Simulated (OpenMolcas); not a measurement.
# A workflow on C2H2AlCl (SMILES Cl[C]1=[CH][AlH]1), part 2 of 2

OpenMolcas 26.06. Earlier steps stand in the parts before.

### Step 5. A geometry optimisation at CASSCF(2,2)/ANO-S-VDZP (RICD fitting) (run 11)

step11.input reads:

```
&GATEWAY
COORD
6
bohr
Cl    -0.99165268    -4.62383857     0.24668485
C     -0.69010908    -1.35939339     0.01719651
C      1.61622606    -0.14720967     0.30303648
Al    -1.01527426     2.28876069    -0.38760173
H      3.42979622    -1.02648033     0.69196102
H     -2.34898626     4.86818016    -0.87129602
BASIS=ANO-S-VDZP
GROUP=NoSym
RICD
>>> COPY $CurrDir/step2.RasOrb $Project.RasOrb
>>> EXPORT MOLCAS_MAXITER=40
>>> Do While
&SEWARD
&RASSCF
FILEORB=$Project.RasOrb
SPIN=1
NACTEL=2 0 0
INACTIVE=21
RAS2=2
ORBLISTING=Nothing
&SLAPAF
>>> EndDo
```

Started as:

```bash
$ export MOLCAS_MEM=1860
$ pymolcas step11.input > step11.log
```

Log:

```text
--- Start Module: gateway ---

                                              &GATEWAY

                       available to each process: 1.9 GB of memory, 1 thread

++    Symmetry information:
      ---------------------

                    Character Table for C1

                             E
                    a        1  x, y, xy, Rz, z, xz, Ry, yz, Rx, I
--

++    Basis set information:
      ----------------------

      Basis set label: CL.ANO-S...4S3P1D.

      Electronic valence basis set:
      ------------------
      Associated Effective Charge  17.000000 au
      Associated Actual Charge     17.000000 au
      Nuclear Model: Point charge

      Shell  nPrim  nBasis  Cartesian Spherical Contaminant
         s      13       4        X
         p      10       3        X
         d       4       1                 X

      Basis set label: C.ANO-S...3S2P1D.

      Electronic valence basis set:
      ------------------
      Associated Effective Charge   6.000000 au
      Associated Actual Charge      6.000000 au
      Nuclear Model: Point charge

      Shell  nPrim  nBasis  Cartesian Spherical Contaminant
         s      10       3        X
         p       6       2        X
         d       3       1                 X

      Basis set label: AL.ANO-S...4S3P1D.

      Electronic valence basis set:
      ------------------
      Associated Effective Charge  13.000000 au
      Associated Actual Charge     13.000000 au
      Nuclear Model: Point charge

      Shell  nPrim  nBasis  Cartesian Spherical Contaminant
         s      13       4        X
         p      10       3        X
         d       4       1                 X

      Basis set label: H.ANO-S...2S1P.

      Electronic valence basis set:
      ------------------
      Associated Effective Charge   1.000000 au
      Associated Actual Charge      1.000000 au
      Nuclear Model: Point charge

      Shell  nPrim  nBasis  Cartesian Spherical Contaminant
         s       7       2        X
         p       3       1        X
--

++    Molecular structure info:
      -------------------------

                    ************************************************
                    **** Cartesian Coordinates / bohr, angstrom ****
                    ************************************************

     Center  Label                x              y              z                     x              y              z
        1      CL1             -0.991653      -4.623839       0.246685             -0.524760      -2.446830       0.130540
        2      C2              -0.690109      -1.359393       0.017197             -0.365190      -0.719360       0.009100
        3      C3               1.616226      -0.147210       0.303036              0.855270      -0.077900       0.160360
        4      AL4             -1.015274       2.288761      -0.387602             -0.537260       1.211160      -0.205110
        5      H5               3.429796      -1.026480       0.691961              1.814970      -0.543190       0.366170
        6      H6              -2.348986       4.868180      -0.871296             -1.243030       2.576130      -0.461070

                    ***************************************
                    *    InterNuclear Distances / bohr    *
                    ***************************************

               1 CL1           2 C2            3 C3            4 AL4           5 H5            6 H6
    1 CL1      0.000000
    2 C2       3.286365        0.000000
    3 C3       5.181159        2.621121        0.000000
    4 AL4      6.941679        3.684918        3.651811        0.000000
    5 H5       5.717383        4.188049        2.052661        5.649330        0.000000
    6 H6       9.653531        6.505687        6.500469        2.943833        8.401495        0.000000

                    *******************************************
                    *    InterNuclear Distances / angstrom    *
                    *******************************************

               1 CL1           2 C2            3 C3            4 AL4           5 H5            6 H6
    1 CL1      0.000000
    2 C2       1.739070        0.000000
    3 C3       2.741752        1.387038        0.000000
    4 AL4      3.673378        1.949975        1.932455        0.000000
    5 H5       3.025509        2.216220        1.086221        2.989497        0.000000
    6 H6       5.108428        3.442661        3.439900        1.557809        4.445880        0.000000

                    **************************************
                    *    Valence Bond Angles / degree    *
                    **************************************
                          Atom centers                 Phi
                      2 C2       3 C3       5 H5       126.87
--

            Nuclear Potential Energy            156.59348996 au

--- Stop Module: gateway /rc=_RC_ALL_IS_WELL_ ---

>>> COPY step2.RasOrb step11.RasOrb

>>> EXPORT MOLCAS_MAXITER = 40

--- Start Module: seward ---

                                              &SEWARD

                       available to each process: 1.9 GB of memory, 1 thread

[... 46 lines left out ...]
      Nuclear repulsion energy =  156.59348996
[... 68 lines left out ...]
                                         RASSCF iterations: Energy and convergence statistics
[... 9 lines left out ...]
      Convergence after 57 iterations
[... 7 lines left out ...]
      Note: transformation to natural orbitals
[... 2 lines left out ...]
      printout of CI-coefficients larger than  0.05 for root  1
      energy=    -778.276625
      conf/sym  11     Coeff  Weight
[... 3 lines left out ...]
      Natural orbitals and occupation numbers for root  1
[... 3 lines left out ...]
      *                                                    Final results                                                     *
[... 2 lines left out ...]
++    Final optimization conditions:
[... 3 lines left out ...]
      RASSCF energy for state  1                   -778.27662523
[... 9 lines left out ...]
      Final state energy(ies):
[... 2 lines left out ...]
::    RASSCF root number  1 Total energy:   -778.27662523
      Von Neumann Entropy (Root   1) =  0.21307
[... 28 lines left out ...]
      Dipole Moment (debye):
[... 58 lines left out ...]
      Natural orbitals for root   1 are written to the RASORB.1 file
      Spin density orbitals for root   1 are written to the SPDORB.1 file
[... 80 lines left out ...]
 Convergence test a la Schlegel.
 Convergence criterion on gradient/para.<=: 3.0E-04
 Convergence criterion on step/parameter<=: 3.0E-04
 Convergence criterion on energy change <=: 0.0E+00
[... 17 lines left out ...]
  force constant weighted redundant internal coordinates.
[... 16 lines left out ...]
Iter      Energy       Change     Norm      Max    Element    Max     Element     Final Energy Update Update   Index
[... 4 lines left out ...]
       +  Value      Threshold Converged? +  Value      Threshold Converged? +
[... 6 lines left out ...]
 Convergence not reached yet!
[... 93 lines left out ...]
Iter      Energy       Change     Norm      Max    Element    Max     Element     Final Energy Update Update   Index
[... 5 lines left out ...]
       +  Value      Threshold Converged? +  Value      Threshold Converged? +
[... 6 lines left out ...]
 Convergence not reached yet!
[... 57 lines left out ...]
Iter      Energy       Change     Norm      Max    Element    Max     Element     Final Energy Update Update   Index
[... 6 lines left out ...]
       +  Value      Threshold Converged? +  Value      Threshold Converged? +
[... 6 lines left out ...]
 Convergence not reached yet!
[... 58 lines left out ...]
Iter      Energy       Change     Norm      Max    Element    Max     Element     Final Energy Update Update   Index
[... 7 lines left out ...]
       +  Value      Threshold Converged? +  Value      Threshold Converged? +
[... 6 lines left out ...]
 Convergence not reached yet!
[... 57 lines left out ...]
Iter      Energy       Change     Norm      Max    Element    Max     Element     Final Energy Update Update   Index
[... 8 lines left out ...]
       +  Value      Threshold Converged? +  Value      Threshold Converged? +
[... 6 lines left out ...]
 Convergence not reached yet!
[... 57 lines left out ...]
Iter      Energy       Change     Norm      Max    Element    Max     Element     Final Energy Update Update   Index
[... 9 lines left out ...]
       +  Value      Threshold Converged? +  Value      Threshold Converged? +
[... 6 lines left out ...]
 Convergence not reached yet!
[... 57 lines left out ...]
Iter      Energy       Change     Norm      Max    Element    Max     Element     Final Energy Update Update   Index
[... 10 lines left out ...]
       +  Value      Threshold Converged? +  Value      Threshold Converged? +
[... 6 lines left out ...]
 Geometry is converged in   7 iterations to a Minimum Structure
[... 7 lines left out ...]
  Geometrical information of the final structure
[... 2 lines left out ...]
  NOTE: on convergence the final predicted structure will be printed here.
[... 3 lines left out ...]
 * Nuclear coordinates of the final structure / bohr     *
[... 10 lines left out ...]
 * Nuclear coordinates of the final structure / angstrom *
[... 92 lines left out ...]
      Nuclear repulsion energy =  159.04633562
[... 59 lines left out ...]
      File JOBOLD not found -- use JOBIPH.
      The MO-coefficients are taken from the file:
      JOBIPH
      Title:(No title given)

      Total molecular charge    0.00

      ************************************************************************************************************************
      *                                            Wave function control section                                             *
      ************************************************************************************************************************

                                         RASSCF iterations: Energy and convergence statistics
                                         ----------------------------------------------------

          iter iter root      energy       change     param      element    value   shift minimum  type update hh:mm:ss
 Nr of preliminary CI iterations:   1
        1   1    5    1  -778.28164072    0.00E+00   3.32E-05   20  74 1  9.24E-05   0.11   0.00    SX    NO    0:00:00
        2   1    5    1  -778.28164079   -6.99E-08* -1.86E-05   21  22 1 -2.41E-05   0.11   0.00    SX    NO    0:00:00
        3   1    4    1  -778.28164080   -1.00E-08* -1.27E-05   21  22 1 -1.36E-05   0.11   0.00    SX    NO    0:00:00
        4   1    4    1  -778.28164081   -2.33E-09  -1.26E-05   21  22 1 -7.75E-06   0.11   0.00    SX    NO    0:00:00
      Convergence after  4 iterations
        5   1    4    1  -778.28164081   -4.89E-10  -1.26E-05   21  22 1 -4.55E-06   0.11   0.00    SX    NO    0:00:00

      ************************************************************************************************************************
                                                      Wave function printout:
                       occupation of active orbitals, and spin coupling of open shells (u,d: Spin up or down)
      ************************************************************************************************************************

      Note: transformation to natural orbitals
      has been made, which may change the order of the CSFs.

      printout of CI-coefficients larger than  0.05 for root  1
      energy=    -778.281641
      conf/sym  11     Coeff  Weight
             1  20  -0.17742 0.03148
             3  02   0.98414 0.96852

      Natural orbitals and occupation numbers for root  1
      sym 1:   0.062956   1.937044

      ************************************************************************************************************************
      *                                                    Final results                                                     *
      ************************************************************************************************************************

++    Final optimization conditions:
      ------------------------------

      Average CI energy                            -778.28164081
      RASSCF energy for state  1                   -778.28164081
      Super-CI energy                                -0.00000000
      RASSCF energy change                           -0.00000000
      Max change in MO coefficients               1.728E-05
      Max non-diagonal density matrix element    -1.256E-05
      Maximum BLB matrix element                 -4.553E-06
      (orbital pair  21,  22 in symmetry   1)
      Norm of electronic gradient            1.386E-05
--

      Final state energy(ies):
      ------------------------

::    RASSCF root number  1 Total energy:   -778.28164081
      Von Neumann Entropy (Root   1) =  0.20175

      Mulliken population analysis for root number:  1
      -----------------------------------------------

++    Molecular charges:
      ------------------

      Mulliken charges per centre
      ---------------------------

                CL1     C2      C3      AL4     H5      H6
      Total   17.1643  6.0356  6.0948 12.8348  0.8762  0.9944

      N-E     -0.1643 -0.0356 -0.0948  0.1652  0.1238  0.0056

      Total electronic charge=   44.000000

      Total            charge=   -0.000000
--

      Expectation values of various properties for root number:  1
      -----------------------------------------------------------

++    Molecular properties:
      ---------------------

      Charge (e):
                      =   -0.0000
      Dipole Moment (debye):
      Origin of the operator (angstrom)=   -0.3282   -0.6869    0.0060
                   X= -1.0988E-02               Y=  3.2129E+00               Z= -2.9836E-01           Total=  3.2268E+00
      Quadrupole Moment (debye*angstrom):
      Origin of the operator (angstrom)=   -0.3282   -0.6869    0.0060
                  XX= -3.7423E+01              XY= -1.4021E+00              XZ= -8.1288E-02              YY= -3.6181E+01
                  YZ= -2.4777E-01              ZZ= -3.6220E+01
      In traceless form (debye*angstrom)
                  XX= -1.2229E+00              XY= -2.1031E+00              XZ= -1.2193E-01              YY=  6.4103E-01
                  YZ= -3.7165E-01              ZZ=  5.8188E-01
--

      LoProp population analysis for root number:  1
      -----------------------------------------------

++    LoProp analysis:
      ----------------

++    Static properties:
      ------------------

      LoProp Charges per center

                   CL1      C2       C3       AL4      H5       H6
      Nuclear     17.0000   6.0000   6.0000  13.0000   1.0000   1.0000
      Electronic -17.0881  -6.3113  -6.4603 -12.0960  -0.8692  -1.1750

      Total       -0.0881  -0.3113  -0.4603   0.9040   0.1308  -0.1750
--

      Natural Bond Order analysis for root number:  1

++    Natural Bond Order analysis
      ---------------------------
      Based on LoProp computed density
      -------------------------------------------------------------------------------------
      Atom A       Atom B       Bond Order
        C2           AL4            0.779
      -------------------------------------------------------------------------------------
      NBO located      1.559 electrons involved in    1 bonds.
      NBO located      0.973 non-bonded electrons on atom CL1
      NBO located      0.995 non-bonded electrons on atom CL1
      NBO located      0.999 non-bonded electrons on atom CL1
      NBO located      1.000 non-bonded electrons on atom CL1
      NBO located      1.000 non-bonded electrons on atom CL1
      NBO located      1.000 non-bonded electrons on atom CL1
      NBO located      1.000 non-bonded electrons on atom CL1
      NBO located      0.996 non-bonded electrons on atom C2
      NBO located      0.996 non-bonded electrons on atom C3
      NBO located      0.981 non-bonded electrons on atom AL4
      NBO located      0.998 non-bonded electrons on atom AL4
      NBO located      1.000 non-bonded electrons on atom AL4
      NBO located      1.000 non-bonded electrons on atom AL4
      NBO located      0.999 non-bonded electrons on atom AL4
      The remaining    8.558 electrons are to be considered as diffuse
--

--

      Average orbitals are written to the RASORB file
      Natural orbitals for root   1 are written to the RASORB.1 file
      Spin density orbitals for root   1 are written to the SPDORB.1 file

--- Stop Module: last_energy /rc=_RC_ALL_IS_WELL_ ---
--- Module last_energy spent 2 seconds ---

>>> END DO

.##################.
.# Happy landing! #.
.##################.

    Timing: Wall=50.47 User=37.98 System=3.61
```

It took 51 s on 1 thread of Arm Neoverse V2, shared host; peak memory 0.08 GiB.

Step by step:

| step | energy from the first frame kept (eV) | largest force (eV/Å) |
| --- | --- | --- |
| 0 | 0.0000 | 2.3193 |
| 1 | -0.0713 | 1.6678 |
| 2 | -0.1311 | 0.5208 |
| 3 | -0.1345 | 0.3150 |
| 4 | -0.1363 | 0.0514 |
| 5 | -0.1364 | 0.0434 |
| 6 | -0.1365 | 0.0165 |

After the run. Bond lengths: Cl1–C2 1.743 Å, C2–C3 1.368 Å, C2–Al4 1.859 Å, C3–Al4 1.873 Å, C3–H5 1.084 Å, Al4–H6 1.565 Å. Angles: Cl1–C2–C3 127.3°, Cl1–C2–Al4 163.7°, C3–C2–Al4 69.0°, C2–C3–Al4 68.0°, C2–Al4–C3 43.0°, C2–C3–H5 128.6°, Al4–C3–H5 163.4°, C2–Al4–H6 158.0°, C3–Al4–H6 159.0°.

### Step 6. The series

| run | level | task | scramble | partner | energy (Eh) | dipole moment (D) of the reference | wall time |
| --- | --- | --- | --- | --- | --- | --- | --- |
| 1 | UHF/ANO-S-VDZP (RICD fitting, scramble 0.25) | energy | 0.25 | base | -778.254792 | 3.48 | 5.1 s |
| 2 | CASSCF(2,2)/ANO-S-VDZP (RICD fitting, 3 states averaged) | excited | – | base | -778.248776 | 3.42 | 9.6 s |
| 3 | CASPT2[IPEA 0.1](2,2)/ANO-S-VDZP (RICD fitting, casscf solver NoQune, ipea shift 0.1 Eh, pt2 variant SS, 3 states averaged) | excited | – | base | -778.718836 | 3.42 | 5.4 s |
| 4 | RASSCF(2,2)/ANO-S-VDZP (RICD fitting, 3 states averaged) | excited | – | base | -778.248776 | 3.42 | 3.9 s |
| 5 | MC-PDFT[ftPBE](1,2)/ANO-S-VDZP (RICD fitting) | energy | – | cation | -779.363079 | – | 8.4 s |
| 6 | MC-PDFT[tPBE](2,2)/ANO-S-VDZP (RICD fitting) | gradient | – | base | -779.526858 | 3.67 | 18 s |
| 7 | CASSCF(2,2)/ANO-S-VDZP (RICD fitting, root 3, 3 states averaged) | gradient | – | base | -777.794433 | – | 8.4 s |
| 8 | CASPT2(2,2)/ANO-S-VDZP (RICD fitting, ipea shift 0.25 Eh, pt2 variant XDW, 3 states averaged, weight exponent 100) | excited | – | base | -778.714447 | 3.42 | 5.7 s |
| 9 | MC-PDFT[tLSDA](2,2)/ANO-S-VDZP (RICD fitting, 3 states averaged) | excited | – | base | -777.571609 | 3.42 | 5.1 s |
| 10 | SC-NEVPT2(2,2)/ANO-S-VDZP (RICD fitting, pt2 variant QD-SC-NEVPT2, 3 states averaged) | excited | – | base | -778.723875 | 3.42 | 5.4 s |
| 11 | CASSCF(2,2)/ANO-S-VDZP (RICD fitting) | optimise | – | base | -778.281641 | 3.23 | 51 s |

### Step 7. Outcome

This closing draws on all 2 parts.

| quantity | value |
| --- | --- |
| run 11, CASSCF(2,2)/ANO-S-VDZP: total energy at the end | -778.28164 Eh |
| run 11, CASSCF(2,2)/ANO-S-VDZP: dipole moment (CASSCF density) | 3.23 D |

All runs together took 2.1 min, the longest 51 s.
